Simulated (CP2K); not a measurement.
# C2H9BSSi (SMILES BCSC[SiH3]), step by step

We compute a structure relaxation (GFN1-xTB), then molecular dynamics (GFN1-xTB) of C2H9BSSi. 

The results are computed with CP2K 2026.2.

1 further run of the same task is left out (it didn't finish).

### Step 1. The system as given

The species is C2H9BSSi (14 atoms), meant as a singlet with charge 0. As SMILES, `BCSC[SiH3]`. Geometry: a rough force-field guess. This is one conformer, not always the lowest. The run starts from this shape.

Bond lengths: B1–C2 1.546 Å, C2–S3 1.797 Å, S3–C4 1.833 Å, C4–Si5 1.819 Å, B1–H6 1.167 Å, B1–H7 1.229 Å, C2–H8 1.140 Å, C2–H9 1.084 Å, C4–H10 1.156 Å, C4–H11 1.113 Å, Si5–H12 1.462 Å, Si5–H13 1.437 Å, Si5–H14 1.428 Å. Some angles: B1–C2–S3 108.1°, C2–S3–C4 98.1°, S3–C4–Si5 113.6°, B1–C2–H8 108.4°, B1–C2–H9 108.6°, S3–C2–H8 109.4°, S3–C2–H9 108.8°, C2–B1–H6 126.7°, C2–B1–H7 118.7°, S3–C4–H10 106.1°.

### Step 2. A geometry optimisation at GFN1-xTB (run 1)

molecule.xyz

```xyz
14

B     -1.501200     2.050000     1.090800
C     -1.105500     0.793800     0.281800
S     -0.021700    -0.210200     1.304600
C      0.398300    -1.486500     0.058300
Si     1.770800    -1.010500    -1.035800
H     -1.165200     2.315600     2.176500
H     -2.250800     2.874200     0.571600
H     -0.543700     1.128300    -0.651900
H     -2.002600     0.226800     0.062500
H     -0.571000    -1.681600    -0.540500
H      0.578600    -2.440300     0.602900
H      1.469000     0.229000    -1.749500
H      2.901900    -0.741800    -0.191500
H      2.030200    -2.076100    -1.951000
```

calc.inp

```
&GLOBAL
   PROJECT calc
   RUN_TYPE GEO_OPT
   PRINT_LEVEL LOW
&END GLOBAL

&FORCE_EVAL
   METHOD Quickstep
   &DFT
      CHARGE 0
      MULTIPLICITY 1
      &QS
         METHOD XTB
         EPS_DEFAULT 1.0E-10
         &XTB
            GFN_TYPE 1
            CHECK_ATOMIC_CHARGES F
         &END XTB
      &END QS
      &POISSON
         PERIODIC NONE
         POISSON_SOLVER ANALYTIC
      &END POISSON
      &SCF
         SCF_GUESS ATOMIC
         EPS_SCF 1.0E-06
         MAX_SCF 100
         ADDED_MOS 2
         &DIAGONALIZATION
            ALGORITHM STANDARD
         &END DIAGONALIZATION
         &MIXING
            METHOD BROYDEN_MIXING
            ALPHA 0.4
            NBUFFER 8
         &END MIXING
         &SMEAR ON
            METHOD FERMI_DIRAC
            ELECTRONIC_TEMPERATURE [K] 300
         &END SMEAR
      &END SCF
      &PRINT
         &MOMENTS
            PERIODIC F
            REFERENCE COM
            MAX_MOMENT 1
         &END MOMENTS
         &MULLIKEN OFF
         &END MULLIKEN
         &HIRSHFELD OFF
         &END HIRSHFELD
      &END PRINT
   &END DFT
   &SUBSYS
      &CELL
         ABC [angstrom] 13.2 13.3 12.1
         PERIODIC NONE
      &END CELL
      &TOPOLOGY
         COORD_FILE_NAME molecule.xyz
         COORD_FILE_FORMAT XYZ
         &CENTER_COORDINATES
         &END CENTER_COORDINATES
      &END TOPOLOGY
   &END SUBSYS
&END FORCE_EVAL

&MOTION
   &GEO_OPT
      OPTIMIZER BFGS
      MAX_ITER 100
      MAX_FORCE 4.5E-04
      RMS_FORCE 3.0E-04
   &END GEO_OPT
   &PRINT
      &TRAJECTORY
         &EACH
            GEO_OPT 1
         &END EACH
      &END TRAJECTORY
      &FORCES ON
         &EACH
            GEO_OPT 1
         &END EACH
      &END FORCES
      &RESTART OFF
      &END RESTART
      &RESTART_HISTORY OFF
      &END RESTART_HISTORY
   &END PRINT
&END MOTION
```

The run is started by

```bash
$ OMP_NUM_THREADS=1 cp2k.psmp -i calc.inp -o calc.out
```

Log:

```text
CP2K| version string:                                       CP2K version 2026.2
 CP2K| Input file name                                                  calc.inp

 GLOBAL| Basis set file name                                           BASIS_SET
 GLOBAL| Potential file name                                           POTENTIAL
 GLOBAL| Coordinate file name                                       molecule.xyz
 GLOBAL| Method name                                                        CP2K
 GLOBAL| Project name                                                       calc
 GLOBAL| Run type                                                        GEO_OPT
 GLOBAL| FFT library                                                       FFTW3
 GLOBAL| Diagonalization library                                       ScaLAPACK
 GLOBAL| Global print level                                                  LOW
 GLOBAL| Total number of message passing processes                             1
 GLOBAL| Number of threads for this process                                    1
 GLOBAL| CPU model name                                                  UNKNOWN

 GENERATE|  Preliminary Number of Bonds generated:                             0
 GENERATE|  Achieved consistency in connectivity generation.

 TOTAL NUMBERS AND MAXIMUM NUMBERS

  Total number of            - Atomic kinds:                                   5
                             - Atoms:                                         14
                             - Shell sets:                                    30
                             - Shells:                                        30
                             - Primitive Cartesian functions:                216
                             - Cartesian basis functions:                     50
                             - Spherical basis functions:                     48

  Maximum angular momentum of the orbital basis functions:                     2

 SCF PARAMETERS         Density guess:                                    ATOMIC
                        --------------------------------------------------------
                        max_scf:                                             100
                        max_scf_history:                                       0
                        max_diis:                                              4
                        --------------------------------------------------------
                        eps_scf:                                        1.00E-06
                        eps_scf_history:                                0.00E+00
                        eps_diis:                                       1.00E-01
                        eps_eigval:                                     1.00E-05
                        --------------------------------------------------------
                        level_shift [a.u.]:                             0.000000
                        added MOs                                         2    0
                        --------------------------------------------------------
                        Mixing method:                            BROYDEN_MIXING
                                                charge density mixing in g-space
                        --------------------------------------------------------
                        Smear method:                                FERMI_DIRAC
                        Electronic temperature [K]:                        300.0
                        Electronic temperature [a.u.]:                  9.50E-04
                        Accuracy threshold:                             1.00E-10
                        --------------------------------------------------------
                        No outer SCF

 BFGS| Use rational function optimization for step estimation:                NO
 BFGS| Use model Hessian for initial guess:                                  YES
 BFGS| Restart Hessian:                                                       NO
 BFGS| Trust radius:                                                       0.472

 *******************************************************************************
 ***                     STARTING GEOMETRY OPTIMIZATION                      ***
 ***                                   BFGS                                  ***
 *******************************************************************************

 Extrapolation method: initial_guess

 Number of electrons:                                                         30
 Number of occupied orbitals:                                                 15
 Number of molecular orbitals:                                                17

 Number of orbital functions:                                                 48
 Number of independent orbital functions:                                     48

 SCF WAVEFUNCTION OPTIMIZATION

  Step     Update method      Time    Convergence         Total energy    Change
  ------------------------------------------------------------------------------
     1 NoMix/Diag. 0.40E+00    0.0     0.31309920       -15.9533314378 -1.60E+01
     2 Mixing/Diag.0.40E+00    0.0     0.36544294       -15.9212354015  3.21E-02
[... 92 lines left out ...]
 TB_DIPOLE| Ref. Point [Bohr]      12.30673895      11.76724220      11.70892988
[... 69 lines left out ...]
  Total energy (extrapolated to T->0):                        -15.98557055881088
[... 54 lines left out ...]
  Step     Update method      Time    Convergence         Total energy    Change
[... 44 lines left out ...]
 TB_DIPOLE| Derivative [a.u.]       0.00000000       0.00000000       0.00000000
[... 80 lines left out ...]
  DFTB3 3rd order energy:                                       0.00089517446832
[... 34 lines left out ...]
 OPT| RMS step size is converged                                              NO
[... 65 lines left out ...]
  Total energy (extrapolated to T->0):                        -15.99192105878349
[... 54 lines left out ...]
  Step     Update method      Time    Convergence         Total energy    Change
[... 66 lines left out ...]
 TB_DIPOLE| Derivative [a.u.]       0.00000000       0.00000000       0.00000000
[... 85 lines left out ...]
  DFTB3 3rd order energy:                                       0.00080720347872
[... 34 lines left out ...]
 OPT| RMS step size is converged                                              NO
[... 65 lines left out ...]
  Total energy (extrapolated to T->0):                        -15.99541176068638
[... 54 lines left out ...]
  Step     Update method      Time    Convergence         Total energy    Change
[... 42 lines left out ...]
 TB_DIPOLE| Derivative [a.u.]       0.00000000       0.00000000       0.00000000
[... 84 lines left out ...]
  DFTB3 3rd order energy:                                       0.00079495700879
[... 34 lines left out ...]
 OPT| RMS step size is converged                                              NO
[... 65 lines left out ...]
  Total energy (extrapolated to T->0):                        -15.99589945248201
[... 54 lines left out ...]
  Step     Update method      Time    Convergence         Total energy    Change
[... 40 lines left out ...]
 TB_DIPOLE| Derivative [a.u.]       0.00000000       0.00000000       0.00000000
[... 75 lines left out ...]
  DFTB3 3rd order energy:                                       0.00080365990760
[... 33 lines left out ...]
 TB_DIPOLE| Dipole type                                             non-periodic
[... 75 lines left out ...]
  *** SCF run converged in    20 steps ***
[... 24 lines left out ...]
 OPT| Total energy [hartree]                                      -15.9966272770
[... 70 lines left out ...]
  Dispersion energy:                                           -0.00558739807337
[... 36 lines left out ...]
 OPT| Convergence limit for maximum gradient                        0.0004500000
[... 58 lines left out ...]
 TB_DIPOLE| Dipole type                                             non-periodic
[... 80 lines left out ...]
  *** SCF run converged in    25 steps ***
[... 24 lines left out ...]
 OPT| Total energy [hartree]                                      -15.9966362259
[... 68 lines left out ...]
  Dispersion energy:                                           -0.00557748371448
[... 36 lines left out ...]
 OPT| Convergence limit for maximum gradient                        0.0004500000
[... 58 lines left out ...]
 TB_DIPOLE| Dipole type                                             non-periodic
[... 78 lines left out ...]
  *** SCF run converged in    23 steps ***
[... 24 lines left out ...]
 OPT| Total energy [hartree]                                      -15.9966537441
[... 71 lines left out ...]
  Dispersion energy:                                           -0.00557974255359
[... 36 lines left out ...]
 OPT| Convergence limit for maximum gradient                        0.0004500000
[... 61 lines left out ...]
 TB_DIPOLE| Dipole type                                             non-periodic
[... 73 lines left out ...]
  *** SCF run converged in    18 steps ***
[... 24 lines left out ...]
 OPT| Total energy [hartree]                                      -15.9966652386
[... 68 lines left out ...]
  Dispersion energy:                                           -0.00558054717267
[... 36 lines left out ...]
 OPT| Convergence limit for maximum gradient                        0.0004500000
[... 61 lines left out ...]
 TB_DIPOLE| Dipole type                                             non-periodic
[... 75 lines left out ...]
  *** SCF run converged in    20 steps ***
[... 24 lines left out ...]
 OPT| Total energy [hartree]                                      -15.9966718774
[... 4 lines left out ...]
 OPT| Trust radius                                                  0.4724315332
 OPT| Decrease in energy                                                     YES
 OPT| Used time [s]                                                        0.037
 OPT|
 OPT| Maximum step size                                             0.0026455129
 OPT| Convergence limit for maximum step size                       0.0030000000
 OPT| Maximum step size is converged                                         YES
 OPT|
 OPT| RMS step size                                                 0.0012770150
 OPT| Convergence limit for RMS step size                           0.0015000000
 OPT| RMS step size is converged                                             YES
 OPT|
 OPT| Maximum gradient                                              0.0002415080
 OPT| Convergence limit for maximum gradient                        0.0004500000
 OPT| Maximum gradient is converged                                          YES
 OPT|
 OPT| RMS gradient                                                  0.0000829254
 OPT| Convergence limit for RMS gradient                            0.0003000000
 OPT| RMS gradient is converged                                              YES
 OPT| **************************************************************************
 OPT| Estimated peak process memory after this step [MiB]                    153

 *******************************************************************************
 ***                    GEOMETRY OPTIMIZATION COMPLETED                      ***
 *******************************************************************************

 write_final_structure: Optimization converged, writing XYZ file gladly:
  calc-FINAL-1_70.xyz

 write_final_structure: Optimization converged, writing CIF file gladly:
  calc-FINAL-1_70.cif

 write_final_structure: Done!

                    Reevaluating energy at the minimum

 Extrapolation method: ASPC

 Number of electrons:                                                         30
 Number of occupied orbitals:                                                 15
 Number of molecular orbitals:                                                17

 Number of orbital functions:                                                 48
 Number of independent orbital functions:                                     48

 SCF WAVEFUNCTION OPTIMIZATION

  Step     Update method      Time    Convergence         Total energy    Change
  ------------------------------------------------------------------------------
     1 NoMix/Diag. 0.40E+00    0.0     0.00507012       -15.9966457557 -1.60E+01
     2 Mixing/Diag.0.40E+00    0.0     0.12036675       -15.9983092283 -1.66E-03
     3 Broy./Diag. 0.40E+00    0.0     0.11707406       -15.9993620827 -1.05E-03
     4 Broy./Diag. 0.40E+00    0.0     0.00155519       -15.9974138852  1.95E-03
     5 Broy./Diag. 0.40E+00    0.0     0.00042580       -15.9972936903  1.20E-04
     6 Broy./Diag. 0.40E+00    0.0     0.00441806       -15.9971170158  1.77E-04
     7 Broy./Diag. 0.40E+00    0.0     0.00026348       -15.9967966056  3.20E-04
     8 Broy./Diag. 0.40E+00    0.0     0.00073711       -15.9967163459  8.03E-05
     9 Broy./Diag. 0.40E+00    0.0     0.00007705       -15.9966634968  5.28E-05
    10 Broy./Diag. 0.40E+00    0.0     0.00030725       -15.9966604472  3.05E-06
    11 Broy./Diag. 0.40E+00    0.0     0.00010084       -15.9966673841 -6.94E-06
    12 Broy./Diag. 0.40E+00    0.0     0.00007926       -15.9966679389 -5.55E-07
    13 Broy./Diag. 0.40E+00    0.0     0.00007552       -15.9966705804 -2.64E-06
    14 Broy./Diag. 0.40E+00    0.0     0.00002549       -15.9966729155 -2.34E-06
    15 Broy./Diag. 0.40E+00    0.0     0.00002819       -15.9966731394 -2.24E-07
    16 Broy./Diag. 0.40E+00    0.0     0.00000308       -15.9966714456  1.69E-06
    17 Broy./Diag. 0.40E+00    0.0     0.00001115       -15.9966711334  3.12E-07
    18 Broy./Diag. 0.40E+00    0.0     0.00000245       -15.9966714011 -2.68E-07
    19 Broy./Diag. 0.40E+00    0.0     0.00000376       -15.9966713858  1.53E-08
    20 Broy./Diag. 0.40E+00    0.0     0.00000334       -15.9966715651 -1.79E-07
    21 Broy./Diag. 0.40E+00    0.0     0.00000089       -15.9966718579 -2.93E-07

  *** SCF run converged in    21 steps ***

  Core Hamiltonian energy:                                    -16.15664495542075
  Repulsive potential energy:                                   0.15917185446557
  Electronic energy:                                            0.00557561126277
  DFTB3 3rd order energy:                                       0.00080695274242
  Dispersion energy:                                           -0.00558132093369
  Correction for halogen bonding:                               0.00000000000000
  Electronic entropic energy:                                  -0.00000000000000
  Fermi energy:                                                -0.32673913465457

  Total energy:                                               -15.99667185788368
  Total energy (extrapolated to T->0):                        -15.99667185788368

 TB_DIPOLE| Dipole type                                             non-periodic
 TB_DIPOLE| Ref. Point [Bohr]      12.42645685      11.77876120      11.58926446
 TB_DIPOLE| Moment [a.u.]          -0.79247091       0.18142342       0.12184564
 TB_DIPOLE| Moment [Debye]         -2.01425996       0.46113229       0.30970068
 TB_DIPOLE| Derivative [a.u.]       0.00000000       0.00000000       0.00000000

 ENERGY| Total FORCE_EVAL ( QS ) energy [hartree]            -15.996671857883683

 MEMORY| Estimated peak process memory [MiB]                                 153

 -------------------------------------------------------------------------------
 -                                                                             -
 -                                T I M I N G                                  -
 -                                                                             -
 -------------------------------------------------------------------------------
 SUBROUTINE                       CALLS  ASD         SELF TIME        TOTAL TIME
                                MAXIMUM       AVERAGE  MAXIMUM  AVERAGE  MAXIMUM
 CP2K                                 1  1.0    0.005    0.005    2.929    2.929
 cp_geo_opt                           1  2.0    0.000    0.000    2.866    2.866
 geoopt_bfgs                          1  3.0    0.011    0.011    2.866    2.866
 cp_eval_at                          72  4.0    0.008    0.008    2.796    2.796
 qs_forces                           71  5.0    0.005    0.005    2.753    2.753
 qs_energies                         72  6.0    0.003    0.003    2.583    2.583
 scf_env_do_scf                      72  7.0    0.002    0.002    2.146    2.146
 scf_env_do_scf_inner_loop         1571  8.0    0.069    0.069    2.143    2.143
 qs_scf_new_mos                    1571  9.0    0.011    0.011    1.587    1.587
 cp_dbcsr_plus_fm_fm_t             1714 10.9    0.014    0.014    0.903    0.903
 calculate_dm_sparse               1643 10.0    0.007    0.007    0.873    0.873
 dbcsr_multiply_generic            2059 12.0    0.047    0.047    0.768    0.768
 eigensolver                       1572 10.0    0.068    0.068    0.489    0.489
 cp_fm_syevd                       1714 10.8    0.384    0.384    0.387    0.387
 make_m2s                          4118 13.0    0.023    0.023    0.362    0.362
 -------------------------------------------------------------------------------

 -------------------------------------------------------------------------------
```

It took 3.3 s on 1 thread of Arm Neoverse V2, shared host.

The path in brief:

```tsv
step	energy from the first frame kept (eV)	largest force (eV/Å)
1	0.0000	1.1762
4	-0.1728	0.8559
7	-0.2678	0.1947
10	-0.2811	0.0651
13	-0.2857	0.0450
16	-0.2876	0.0751
19	-0.2920	0.0806
22	-0.2954	0.0633
25	-0.2969	0.0815
28	-0.2979	0.0292
31	-0.2981	0.0123
34	-0.2983	0.0107
37	-0.2987	0.0380
40	-0.2991	0.0126
43	-0.2993	0.0228
46	-0.2999	0.0380
49	-0.3004	0.0680
52	-0.3008	0.0093
55	-0.3008	0.0039
58	-0.3009	0.0233
61	-0.3011	0.0315
64	-0.3016	0.0216
67	-0.3019	0.0374
70	-0.3021	0.0148
71	-0.3021	0.0148
```

After the run. Bond lengths: B1–C2 1.557 Å, C2–S3 1.824 Å, S3–C4 1.861 Å, C4–Si5 1.894 Å, B1–H6 1.184 Å, B1–H7 1.186 Å, C2–H8 1.096 Å, C2–H9 1.093 Å, C4–H10 1.091 Å, C4–H11 1.091 Å, Si5–H12 1.448 Å, Si5–H13 1.448 Å, Si5–H14 1.469 Å. Some angles: B1–C2–S3 113.4°, C2–S3–C4 101.6°, S3–C4–Si5 85.0°, B1–C2–H8 107.9°, B1–C2–H9 111.0°, S3–C2–H8 109.6°, S3–C2–H9 108.9°, C2–B1–H6 122.4°, C2–B1–H7 118.4°, S3–C4–H10 109.7°.

(Part 1 of 2 ends here.)
